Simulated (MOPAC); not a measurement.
# InF (SMILES [F][In]) at PM6-DH+

Aim: the vertical ionisation energy of InF at PM6-DH+, from 2 runs. 

The results are computed with MOPAC 23.2.5.

2 further runs of the same task are left out: 2 set aside as unsound or not needed.

### 1 The system as given

The species is InF (2 atoms), meant as a singlet with charge 0. As SMILES, `[F][In]`. Geometry: optimised at PM6-DH+.

Bond lengths: F1–In2 1.982 Å.

### 2 Vibrational wavenumbers at PM6-DH+

Input file run.mop:

```
PM6-DH+ SINGLET FORCE THERMO(298,398,100) AUX(PRECISION=6) T=10M THREADS=1
InF, PM6-DH+

F      0.009710 1    -0.018628 1     0.015349 1
In    -0.001205 1     0.000526 1     1.996951 1
```

Launch:

```sh
$ mopac run.mop
```

run.out, cut to the lines that bear on the results:

```text
MOPAC v23.2.5
PM6-DH+ CALCULATION RESULTS
[...]
           Empirical Formula: F In  =     2 atoms
      MOLECULAR POINT GROUP   :   C*v
[...]
          *                 WARNING                   *
          *                                           *
[...]
          *              END OF WARNING               *
          *                                           *
[...]
 DIPOLE           X         Y         Z       TOTAL
 POINT-CHG.     5.717     0.000     0.000     5.717
 HYBRID        -2.413     0.000     0.000     2.413
 SUM            3.304     0.000     0.000     3.304
          GRADIENT NORM =   0.00240
[...]
          ZERO POINT ENERGY       0.952 KCAL/MOL
[...]
 FREQUENCY           666.03         F 1 -- In2        +100.0% (100.0%)    100.0%
[...]
   TEMP. (K)   PARTITION FUNCTION   H.O.F.    ENTHALPY  HEAT CAPACITY ENTROPY
                                   KCAL/MOL   CAL/MOLE    CAL/K/MOL  CAL/K/MOL
 298.00  VIB.     0.1042D+01                    79.6107     0.8950     0.3485
         ROT.     0.7866D+03                   592.1869     1.9872    15.2372
         INT.     0.8194D+03                   671.7976     2.8822    15.5858
         TRA.     0.1497D+28                  1480.4672     4.9680    40.5841
         TOT.                      -51.411    2152.2647     7.8502    56.1699
 298.00  VIB.     0.1042D+01                    79.6107     0.8950     0.3485
         ROT.     0.7866D+03                   592.1869     1.9872    15.2372
[...]
           FORCE CONSTANT IN CARTESIAN COORDINATES (Millidynes/A)
    ATOM   CHEMICAL       X               Y               Z
   NUMBER   SYMBOL  FORCE CONSTANT  FORCE CONSTANT  FORCE CONSTANT
      1       F        4.260453        0.001395        0.001395
      2      In        4.260453        0.001395        0.001395
[...]
 * JOB ENDED NORMALLY *
[...]
```

It took 0.04 s on 1 thread of Arm Neoverse V1, shared host.

### 3 The doublet cation: the energy at PM6-DH+

Input file job.mop:

```
PM6-DH+ CHARGE=1 DOUBLET DISP UHF 1SCF THREADS=1 AUX(PRECISION=6)
FIn charge 1

F 0.009710 1 -0.018628 1 0.015349 1
In -0.001205 1 0.000526 1 1.996951 1
```

Launch:

```sh
$ mopac job.mop
```

job.out, cut to the lines that bear on the results:

```text
MOPAC v23.2.5
PM6-DH+ CALCULATION RESULTS
[...]
           Empirical Formula: F In  =     2 atoms
      MOLECULAR POINT GROUP   :   C*v
[...]
          *                 WARNING                   *
          *                                           *
[...]
          *              END OF WARNING               *
          *                                           *
[...]
     SCF FIELD WAS ACHIEVED
[...]
                              SUM =        158.06473 KCAL/MOL = FINAL HEAT OF FORMATION
          TOTAL ENERGY            =       -517.24397 EV
          ELECTRONIC ENERGY       =       -647.16865 EV
          CORE-CORE REPULSION     =        129.92468 EV
          COSMO AREA              =         76.56 SQUARE ANGSTROMS
          COSMO VOLUME            =         60.12 CUBIC ANGSTROMS
          IONIZATION POTENTIAL    =         19.331221 EV
          ALPHA SOMO LUMO (EV)    =        -19.331 -7.060
          BETA  SOMO LUMO (EV)    =        -21.069 -8.494
          NO. OF ALPHA ELECTRONS  =          5
          NO. OF BETA  ELECTRONS  =          4
          MOLECULAR WEIGHT        =        133.8184         POINT GROUP:  C*v
[...]
                             CARTESIAN COORDINATES
   1    F        0.009710000    -0.018628000     0.015349000
   2   In       -0.001205000     0.000526000     1.996951000
           Empirical Formula: F In  =     2 atoms
      MOLECULAR POINT GROUP   :   C*v
[...]
              NET ATOMIC CHARGES AND DIPOLE CONTRIBUTIONS
  ATOM NO.   TYPE          CHARGE      No. of ELECS.   s-Pop       p-Pop
    1          F          -0.085960        7.0860     1.98461     5.10135
    2         In           1.085960        1.9140     1.17025     0.74379
 DIPOLE           X         Y         Z       TOTAL
 POINT-CHG.    -0.012     0.021     2.169     2.170
 HYBRID        -0.000     0.001     0.089     0.089
 SUM           -0.012     0.022     2.259     2.259
[...]
                    (S**2)  =    0.779090
[...]
 * JOB ENDED NORMALLY *
[...]
```

It took 0.02 s on 1 thread of Arm Neoverse V1, shared host.

### 4 Results

At PM6-DH+:

```
                                          quantity           value
                 run 2, PM6-DH+: heat of formation  -51.4 kcal/mol
               run 2, PM6-DH+: harmonic wavenumber        666 cm⁻¹
                 run 2, PM6-DH+: zero-point energy      4.0 kJ/mol
                      doublet cation: total energy    -19.00837 Eh
        doublet cation: HOMO energy (over α and β)       -19.33 eV
        doublet cation: LUMO energy (over α and β)        -8.49 eV
                 doublet cation: heat of formation  158.1 kcal/mol
                              doublet cation: ⟨S²⟩           0.779
vertical ionisation energy (to the doublet cation)        9.084 eV
```

The vertical ionisation energy comes to 9.08 eV (209 kcal/mol). The one mode (run 2, PM6-DH+) is real, so the shape is a minimum at this level.
